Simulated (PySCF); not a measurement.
# C3H2F4 ((1e)-1,3,3,3-tetrafluoro-1-propene) at 5 levels

Wanted: a comparison of 5 runs (HF/6-31G*, HF/def2-SVP, PBE0/def2-SVP, PBE0/6-311G**, MP2/6-31G*) of C3H2F4 ((1e)-1,3,3,3-tetrafluoro-1-propene). The job is set up through a Python script.

The calculation is run with PySCF 2.14.0.

## (1) The structure to begin with

The species is C3H2F4 (9 atoms), meant as a singlet with charge 0. As SMILES, `F/C=C/C(F)(F)F`. Geometry: relaxed at PBE0-D4/def2-TZVP.

Bond lengths: F1–C2 1.325 Å, C2–C3 1.319 Å, C3–C4 1.485 Å, C4–F5 1.341 Å, C4–F6 1.341 Å, C4–F7 1.339 Å, C2–H8 1.083 Å, C3–H9 1.082 Å. Some angles: F1–C2–C3 121.5°, C2–C3–C4 121.6°, C3–C4–F5 111.3°, C3–C4–F6 111.3°, C3–C4–F7 112.7°, F5–C4–F6 106.6°, F5–C4–F7 107.3°, F6–C4–F7 107.3°, F1–C2–H8 113.1°, C3–C2–H8 125.3°.

## (2) Energy and forces at HF/6-31G(d) (spherical functions) (run 1)

The input, job.py:

```python
import pyscf.grad
from pyscf import gto, scf

mol = gto.Mole()
mol.atom = '''
F      1.115486    -3.890644     2.681805
C      1.044111    -2.185997     0.847977
C     -0.463663    -0.205546     0.966841
C     -0.546131     1.706272    -1.086271
F     -2.871042     1.890236    -2.077338
F      0.058241     4.010056    -0.221117
F      1.041239     1.173236    -2.982555
H      2.325006    -2.608030    -0.692244
H     -1.703286     0.110417     2.562884
'''
mol.charge = 0
mol.verbose = 4
mol.unit = 'bohr'
mol.basis = '6-31g*'
mol.max_memory = 1860
mol.build()

calc0 = scf.RHF(mol)
calc0.conv_tol = 1e-10
calc0.kernel()
if not calc0.converged:
    calc0 = calc0.newton().run(calc0.mo_coeff, calc0.mo_occ)

e_final = calc0.e_tot
print('Final energy', e_final)
grad = calc0.Gradients().kernel()
calc0.analyze()
```

Started as:

```
$ OMP_NUM_THREADS=1 python job.py
```

Standard output:

```text
PySCF version 2.14.0

[... 95 lines left out ...]
MO #7   energy= -11.2657829027003  occ= 2
[... 18 lines left out ...]
MO #26  energy= -0.588456042443168 occ= 2
[... 18 lines left out ...]
MO #45  energy= 0.861878132987685  occ= 0
[... 18 lines left out ...]
MO #64  energy= 1.68095105595717   occ= 0
[... 18 lines left out ...]
MO #83  energy= 2.36399629995038   occ= 0
[... 18 lines left out ...]
MO #102 energy= 3.49790069996009   occ= 0
[... 114 lines left out ...]
Dipole moment(X, Y, Z, Debye):  0.44298, -1.03619,  0.48409
```

It took 12 s on 1 thread of Arm Neoverse V1, shared host; peak memory 0.22 GiB.

## (3) Energy and gradient at HF/def2-SVP (run 2)

The input, input.xyz:

```xyz
9
C3H2F4
F      0.590290    -2.058840     1.419150
C      0.552520    -1.156780     0.448730
C     -0.245360    -0.108770     0.511630
C     -0.289000     0.902920    -0.574830
F     -1.519290     1.000270    -1.099280
F      0.030820     2.122030    -0.117010
F      0.551000     0.620850    -1.578300
H      1.230340    -1.380110    -0.366320
H     -0.901340     0.058430     1.356220
```

The input, job.py:

```python
from pyscf import gto

mol = gto.M(
    atom='input.xyz',
    basis='def2-svp',
    max_memory=1860,
    spin=0,
    verbose=4,
)

calc0 = mol.RHF()
calc0.conv_tol = 1e-10
calc0.kernel()
if not calc0.converged:
    calc0 = calc0.newton().run(calc0.mo_coeff, calc0.mo_occ)

e_final = calc0.e_tot
print('Final energy', e_final)
grad = calc0.nuc_grad_method().kernel()
calc0.analyze()
```

Started as:

```
$ OMP_NUM_THREADS=1 python job.py
```

Standard output:

```text
PySCF version 2.14.0

[... 96 lines left out ...]
MO #8   energy= -1.71923542482537  occ= 2
[... 19 lines left out ...]
MO #28  energy= -0.425782509754288 occ= 2
[... 19 lines left out ...]
MO #48  energy= 0.868373161461353  occ= 0
[... 19 lines left out ...]
MO #68  energy= 1.89678560278454   occ= 0
[... 19 lines left out ...]
MO #88  energy= 3.33158814316029   occ= 0
[... 19 lines left out ...]
MO #108 energy= 4.27383731327311   occ= 0
[... 120 lines left out ...]
Dipole moment(X, Y, Z, Debye):  0.47216, -1.08457,  0.49326
```

It took 9.9 s on 1 thread of Arm Neoverse V1, shared host; peak memory 0.25 GiB.

## (4) Energy and gradient at PBE0/def2-SVP (run 3)

The input, job.py:

```python
from pyscf import gto, dft

mol = gto.M(
    atom='''
F      0.590290    -2.058840     1.419150
C      0.552520    -1.156780     0.448730
C     -0.245360    -0.108770     0.511630
C     -0.289000     0.902920    -0.574830
F     -1.519290     1.000270    -1.099280
F      0.030820     2.122030    -0.117010
F      0.551000     0.620850    -1.578300
H      1.230340    -1.380110    -0.366320
H     -0.901340     0.058430     1.356220
''',
    verbose=4,
    max_memory=1860,
    basis='def2-svp',
)

myscf = dft.RKS(mol)
myscf.xc = 'pbe0'
myscf.conv_tol = 1e-10
myscf.grids.level = 5
myscf.kernel()
if not myscf.converged:
    myscf = myscf.newton().run(myscf.mo_coeff, myscf.mo_occ)

etot = myscf.e_tot
print(f'total energy: {etot:.8f} hartree')
grad = myscf.nuc_grad_method().kernel()
myscf.analyze()
```

Started as:

```
$ OMP_NUM_THREADS=1 python job.py
```

Standard output:

```text
PySCF version 2.14.0

[... 108 lines left out ...]
MO #8   energy= -1.3391854674099   occ= 2
[... 19 lines left out ...]
MO #28  energy= -0.312370041620026 occ= 2
[... 19 lines left out ...]
MO #48  energy= 0.664561198033095  occ= 0
[... 19 lines left out ...]
MO #68  energy= 1.61909088768858   occ= 0
[... 19 lines left out ...]
MO #88  energy= 2.98184971772513   occ= 0
[... 19 lines left out ...]
MO #108 energy= 3.87082111822388   occ= 0
[... 120 lines left out ...]
Dipole moment(X, Y, Z, Debye):  0.38575, -0.98244,  0.51302
```

It took 49 s on 1 thread of Arm Neoverse V1, shared host; peak memory 1.1 GiB.

Run 4 isn't shown in full; the table further down has it.

## (5) Energy and forces at MP2/6-31G(d) (spherical functions) (run 5)

The input, input.py:

```python
from pyscf import gto, scf, mp

molecule = gto.M(
    atom=[
    ('F', (0.590290, -2.058840, 1.419150)),
    ('C', (0.552520, -1.156780, 0.448730)),
    ('C', (-0.245360, -0.108770, 0.511630)),
    ('C', (-0.289000, 0.902920, -0.574830)),
    ('F', (-1.519290, 1.000270, -1.099280)),
    ('F', (0.030820, 2.122030, -0.117010)),
    ('F', (0.551000, 0.620850, -1.578300)),
    ('H', (1.230340, -1.380110, -0.366320)),
    ('H', (-0.901340, 0.058430, 1.356220)),
],
    charge=0,
    verbose=4,
    max_memory=1860,
    basis='6-31g*',
)

mf = scf.RHF(molecule)
mf.conv_tol = 1e-10
mf.kernel()
if not mf.converged:
    mf = mf.newton().run(mf.mo_coeff, mf.mo_occ)

pt = mp.MP2(mf, frozen=7).run()
e_tot = pt.e_tot
print('E(%s) = %.9f' % ('MP2', e_tot))
grad = pt.nuc_grad_method().kernel()
dip = mf.dip_moment()
pop, q = mf.mulliken_pop()
```

Started as:

```
$ OMP_NUM_THREADS=1 python input.py
```

Standard output:

```text
PySCF version 2.14.0

[... 67 lines left out ...]
converged SCF energy = -512.498675103036
[... 17 lines left out ...]
Dipole moment(X, Y, Z, Debye):  0.44298, -1.03619,  0.48409
[... 112 lines left out ...]
charge of    8H =      0.25606
```

It took 23 s on 1 thread of Arm Neoverse V1, shared host; peak memory 0.69 GiB.

## (6) All runs side by side

```csv
run,level,integration grid,frozen core orbitals,energy (Eh),dipole moment (D) of the reference,HOMO energy (eV),LUMO energy (eV),wall time
1,HF/6-31G* (spherical functions),–,–,-512.498675,1.23,-11.30,3.95,12 s
2,HF/def2-SVP,–,–,-512.097972,1.28,-11.59,3.52,9.9 s
3,PBE0/def2-SVP,5,–,-513.971640,1.17,-8.50,-0.51,49 s
4,PBE0/6-311G**,5,–,-514.502200,1.18,-8.50,-0.53,78 s
5,MP2/6-31G* (spherical functions),–,7,-513.542063,1.23,-11.30,3.95,23 s
```

## (7) Results

| quantity | value |
| --- | --- |
| run 5: total energy | -513.54206 Eh |
| run 5: dipole moment (Hartree–Fock density) | 1.23 D |
| run 5: HOMO energy (Hartree–Fock orbitals) | -11.30 eV |
| run 5: LUMO energy (Hartree–Fock orbitals) | 3.95 eV |
| run 5: HOMO–LUMO gap (Hartree–Fock orbitals) | 15.24 eV |
| run 5: correlation energy (7 core orbitals frozen) | -1043.4 mEh |
| run 5: largest force on an atom | 0.985 eV/Å |

In words: Over runs 1, 2, 3, 4 the dipole moment (its size) runs from 1.17 D (PBE0/def2-SVP) to 1.28 D (HF/def2-SVP). Over runs 1, 2, 3, 4 the HOMO–LUMO gap runs from 7.97 eV (PBE0/6-311G**) to 15.24 eV (HF/6-31G*). The two ends differ in method and basis. All runs together took 2.9 min, the longest 78 s.
